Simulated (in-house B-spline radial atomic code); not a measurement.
# Es¹⁷⁺: excited configurations in jj coupling

Wanted: excitation energies of Es¹⁷⁺ as differences of total energies (ΔSCF).

Method: Dirac-Hartree-Fock, average of configuration, Fermi nucleus, basis-set limit. Code: in-house B-spline radial atomic code version 1.

### Step 1. The system

| Quantity | Value |
| --- | --- |
| element | einsteinium (Z = 99) |
| charge | +17 |
| electrons | 82 |
| configuration | 1s2 2s2 2p6 3s2 3p6 3d10 4s2 4p6 4d10 4f14 5s2 5p6 5d10 5f-2 6s2 |
| Hamiltonian | Dirac-Coulomb |
| nucleus | Fermi, rms radius 5.850 fm |

In configurations, a minus sign after the shell means j = l − 1/2 and a plus sign j = l + 1/2; the count of electrons follows.

Settings, as recorded:

```ini
Z = 99
electrons = 82.0
configuration = 1s2 2s2 2p6 3s2 3p6 3d10 4s2 4p6 4d10 4f14 5s2 5p6 5d10 5f-2 6s2
hamiltonian = dirac
method = hf
spin_polarised = False
nucleus = fermi
rms_radius = 5.850476623640732
mass_number = 252
atomic_mass = 252.082979173
speed_of_light = 137.035999084
```

This reference run was done before. Its total energy is -33867.344410 hartree, and its levels are (the highest eight at most):

```csv
orbital,occupation,energy (eV),<r> (bohr)
4f7/2,8,-921.10,0.3110
5s1/2,2,-795.44,0.5744
5p1/2,2,-712.13,0.5915
5p3/2,4,-614.72,0.6599
5d3/2,4,-488.49,0.7049
5d5/2,6,-469.61,0.7262
6s1/2,2,-352.28,1.082
5f5/2,2,-329.79,0.8320
```

### Step 2. Run with 1s2 2s2 2p6 3s2 3p6 3d10 4s2 4p6 4d10 4f14 5s2 5p6 5d10 5f+1 6s2 9d-1

Settings: those of step 1 with these lines changed.

```diff
@@ -2,3 +2,3 @@
 electrons = 82.0
-configuration = 1s2 2s2 2p6 3s2 3p6 3d10 4s2 4p6 4d10 4f14 5s2 5p6 5d10 5f-2 6s2
+configuration = 1s2 2s2 2p6 3s2 3p6 3d10 4s2 4p6 4d10 4f14 5s2 5p6 5d10 5f+1 6s2 9d-1
 hamiltonian = dirac
```

Results of the run (chosen fields of its result record, rounded):

```text
{
  "status": "converged",
  "scf [iteration, energy, orbital gradient]": [
    [1, -33820.1170387, 2.59],
    [2, -33854.2282504, 0.578],
    [3, -33857.8536967, 0.178],
    [4, -33858.1634346, 0.0682],
    [5, -33858.1953784, 0.0192],
    [6, -33858.1995117, 0.00455],
    [7, -33858.1996242, 0.000137],
    [8, -33858.1996243, 7.62e-06],
    [9, -33858.1996243, 2.98e-07]
  ],
  "energy [hartree]": {"total": -33858.1996243, "kinetic": 43267.7966014, "nuclear": -87952.9469183, "coulomb": 11345.4358357, "exact_exchange": -518.485142974},
  "breit [hartree]": {"gaunt": 55.08913, "retardation": -5.751752, "frequency_dependence": -1.435751},
  "qed [hartree]": {"self_energy": 47.01143, "uehling": -13.21543, "wichmann_kroll": 0.7601645},
  "recoil [hartree]": 0.04031413,
  "total_with_corrections [hartree]": -33775.7015239,
  "orbitals [hartree, bohr; first row names the columns]": [
    ["name", "occ", "eps", "<r>"],
    ["1s1/2", 2.0, -5139.2371, 0.012201],
    ["2s1/2", 2.0, -1006.3556, 0.0503],
    ["2p1/2", 2.0, -972.53087, 0.040312],
    ["2p3/2", 4.0, -768.4251, 0.051508],
    ["3s1/2", 2.0, -273.62475, 0.13136],
    ["3p1/2", 2.0, -258.15183, 0.12294],
    ["3p3/2", 4.0, -209.78495, 0.14288],
    ["3d3/2", 4.0, -185.87624, 0.12284],
    ["3d5/2", 6.0, -176.58975, 0.1286],
    ["4s1/2", 2.0, -84.455384, 0.28331],
    ["4p1/2", 2.0, -77.263459, 0.28059],
    ["4p3/2", 4.0, -63.994516, 0.31749],
    ["4d3/2", 4.0, -52.694497, 0.31137],
    ["4d5/2", 6.0, -50.311185, 0.32214],
    ["4f5/2", 6.0, -35.395633, 0.30555],
    ["4f7/2", 8.0, -34.75931, 0.31062],
    ["5s1/2", 2.0, -30.049499, 0.57295],
    ["5p1/2", 2.0, -26.930876, 0.58914],
    ["5p3/2", 4.0, -23.392311, 0.65727],
    ["5d3/2", 4.0, -18.586217, 0.69967],
    ["5d5/2", 6.0, -18.061757, 0.72122],
    ["5f7/2", 1.0, -12.706648, 0.82971],
    ["6s1/2", 2.0, -13.529957, 1.0689],
    ["9d3/2", 1.0, -3.0438599, 4.3043]
  ],
  "sum_r [bohr^k]": {"-1": 888.6828, "1": 32.00003, "2": 37.02082},
  "energy_minus_base [hartree]": 9.1447857,
  "energy_minus_base_with_corrections [hartree]": 9.14678202
}
```

Wall time 1.4 s (1 thread, shared host).

energy_minus_base is the energy less that of the reference run.

### Step 3. Configuration 1s2 2s2 2p6 3s2 3p6 3d10 4s2 4p6 4d10 4f14 5s2 5p6 5d10 5f+2 6s2

Settings: those of step 2 with these lines changed.

```diff
@@ -2,3 +2,3 @@
 electrons = 82.0
-configuration = 1s2 2s2 2p6 3s2 3p6 3d10 4s2 4p6 4d10 4f14 5s2 5p6 5d10 5f+1 6s2 9d-1
+configuration = 1s2 2s2 2p6 3s2 3p6 3d10 4s2 4p6 4d10 4f14 5s2 5p6 5d10 5f+2 6s2
 hamiltonian = dirac
```

Main fields:

```text
{
  "status": "converged",
  "scf [iteration, energy, orbital gradient]": [
    [1, -33829.1561116, 2.58],
    [2, -33862.6735886, 0.593],
    [3, -33866.7619438, 0.179],
    [4, -33867.0978856, 0.0662],
    [5, -33867.1312598, 0.0188],
    [6, -33867.135752, 0.00481],
    [7, -33867.1358799, 0.000149],
    [8, -33867.13588, 7.52e-06],
    [9, -33867.13588, 2.42e-07]
  ],
  "energy [hartree]": {"total": -33867.13588, "kinetic": 43275.610858, "nuclear": -88037.8430512, "coulomb": 11414.491723, "exact_exchange": -519.395409715},
  "breit [hartree]": {"gaunt": 55.08328, "retardation": -5.751279, "frequency_dependence": -1.435543},
  "qed [hartree]": {"self_energy": 47.00886, "uehling": -13.21482, "wichmann_kroll": 0.7601308},
  "recoil [hartree]": 0.0403095,
  "total_with_corrections [hartree]": -33784.6449399,
  "orbitals [hartree, bohr; first row names the columns]": [
    ["name", "occ", "eps", "<r>"],
    ["1s1/2", 2.0, -5138.3706, 0.012201],
    ["2s1/2", 2.0, -1005.4694, 0.050299],
    ["2p1/2", 2.0, -971.64924, 0.040312],
    ["2p3/2", 4.0, -767.53851, 0.051508],
    ["3s1/2", 2.0, -272.71926, 0.13136],
    ["3p1/2", 2.0, -257.24465, 0.12294],
    ["3p3/2", 4.0, -208.88408, 0.14288],
    ["3d3/2", 4.0, -184.96773, 0.12284],
    ["3d5/2", 6.0, -175.69227, 0.1286],
    ["4s1/2", 2.0, -83.578121, 0.28337],
    ["4p1/2", 2.0, -76.384785, 0.28067],
    ["4p3/2", 4.0, -63.126724, 0.3176],
    ["4d3/2", 4.0, -51.822618, 0.31152],
    ["4d5/2", 6.0, -49.445928, 0.32231],
    ["4f5/2", 6.0, -34.51975, 0.30582],
    ["4f7/2", 8.0, -33.899051, 0.31084],
    ["5s1/2", 2.0, -29.247613, 0.57432],
    ["5p1/2", 2.0, -26.127008, 0.59077],
    ["5p3/2", 4.0, -22.63746, 0.66002],
    ["5d3/2", 4.0, -17.8273, 0.70401],
    ["5d5/2", 6.0, -17.360799, 0.72623],
    ["5f7/2", 2.0, -12.015702, 0.84238],
    ["6s1/2", 2.0, -12.952132, 1.0818]
  ],
  "sum_r [bohr^k]": {"-1": 889.5403, "1": 28.64698, "2": 17.37273},
  "energy_minus_base [hartree]": 0.208529996,
  "energy_minus_base_with_corrections [hartree]": 0.203366
}
```

It took 1.2 s on 1 thread, shared host.

### Step 4. 1s2 2s2 2p6 3s2 3p6 3d10 4s2 4p6 4d10 4f14 5s2 5p6 5d10 5f-1 5f+1 6s2

Settings: those of step 3 with these lines changed.

```diff
@@ -2,3 +2,3 @@
 electrons = 82.0
-configuration = 1s2 2s2 2p6 3s2 3p6 3d10 4s2 4p6 4d10 4f14 5s2 5p6 5d10 5f+2 6s2
+configuration = 1s2 2s2 2p6 3s2 3p6 3d10 4s2 4p6 4d10 4f14 5s2 5p6 5d10 5f-1 5f+1 6s2
 hamiltonian = dirac
```

Main fields:

```text
{
  "status": "converged",
  "scf [iteration, energy, orbital gradient]": [
    [1, -33829.2117514, 2.58],
    [2, -33862.6297887, 0.597],
    [3, -33866.8439339, 0.179],
    [4, -33867.1865666, 0.0658],
    [5, -33867.2199741, 0.0189],
    [6, -33867.2245792, 0.00502],
    [7, -33867.2247252, 0.000164],
    [8, -33867.2247253, 7.87e-06],
    [9, -33867.2247253, 2.83e-07]
  ],
  "energy [hartree]": {"total": -33867.2247253, "kinetic": 43275.8629974, "nuclear": -88038.9776179, "coulomb": 11415.11491, "exact_exchange": -519.225014828},
  "breit [hartree]": {"gaunt": 55.0861, "retardation": -5.751256, "frequency_dependence": -1.435496},
  "qed [hartree]": {"self_energy": 47.00839, "uehling": -13.21479, "wichmann_kroll": 0.7601292},
  "recoil [hartree]": 0.04030913,
  "total_with_corrections [hartree]": -33784.7313366,
  "orbitals [hartree, bohr; first row names the columns]": [
    ["name", "occ", "eps", "<r>"],
    ["1s1/2", 2.0, -5138.3587, 0.012201],
    ["2s1/2", 2.0, -1005.4567, 0.050299],
    ["2p1/2", 2.0, -971.63681, 0.040312],
    ["2p3/2", 4.0, -767.52552, 0.051508],
    ["3s1/2", 2.0, -272.70749, 0.13136],
    ["3p1/2", 2.0, -257.24073, 0.12294],
    ["3p3/2", 4.0, -208.86773, 0.14288],
    ["3d3/2", 4.0, -184.97107, 0.12284],
    ["3d5/2", 6.0, -175.66964, 0.1286],
    ["4s1/2", 2.0, -83.568247, 0.28337],
    ["4p1/2", 2.0, -76.378516, 0.28066],
    ["4p3/2", 4.0, -63.115812, 0.31759],
    ["4d3/2", 4.0, -51.817935, 0.31154],
    ["4d5/2", 6.0, -49.43299, 0.3223],
    ["4f5/2", 6.0, -34.529816, 0.30576],
    ["4f7/2", 8.0, -33.874882, 0.3109],
    ["5s1/2", 2.0, -29.240118, 0.57436],
    ["5p1/2", 2.0, -26.148914, 0.59112],
    ["5p3/2", 4.0, -22.614319, 0.65997],
    ["5d3/2", 4.0, -17.889695, 0.70444],
    ["5d5/2", 6.0, -17.309567, 0.7262],
    ["5f5/2", 1.0, -12.106489, 0.83205],
    ["5f7/2", 1.0, -11.997974, 0.84287],
    ["6s1/2", 2.0, -12.949295, 1.082]
  ],
  "sum_r [bohr^k]": {"-1": 889.5518, "1": 28.63964, "2": 17.3587},
  "energy_minus_base [hartree]": 0.1196847,
  "energy_minus_base_with_corrections [hartree]": 0.116969295
}
```

It took 1.3 s on 1 thread, shared host.

### Step 5. Energies above the reference

| net move | configuration | energy above the reference (eV) | with Breit, QED, recoil (eV) | largest <r> (bohr) |
| --- | --- | --- | --- | --- |
| 5f5/2 → 5f7/2 | 1s2 2s2 2p6 3s2 3p6 3d10 4s2 4p6 4d10 4f14 5s2 5p6 5d10 5f-1 5f+1 6s2 | 3.257 | 3.183 | 1.08 |
| 2×5f5/2 → 2×5f7/2 | 1s2 2s2 2p6 3s2 3p6 3d10 4s2 4p6 4d10 4f14 5s2 5p6 5d10 5f+2 6s2 | 5.674 | 5.534 | 1.08 |
| 2×5f5/2 → 5f7/2, 9d3/2 | 1s2 2s2 2p6 3s2 3p6 3d10 4s2 4p6 4d10 4f14 5s2 5p6 5d10 5f+1 6s2 9d-1 | 248.84 | 248.90 | 4.30 |

The lowest of them is 5f5/2 → 5f7/2 at 3.257 eV and the highest 2×5f5/2 → 5f7/2, 9d3/2 at 248.84 eV. These are averages over configurations, without correlation, not spectroscopic levels.
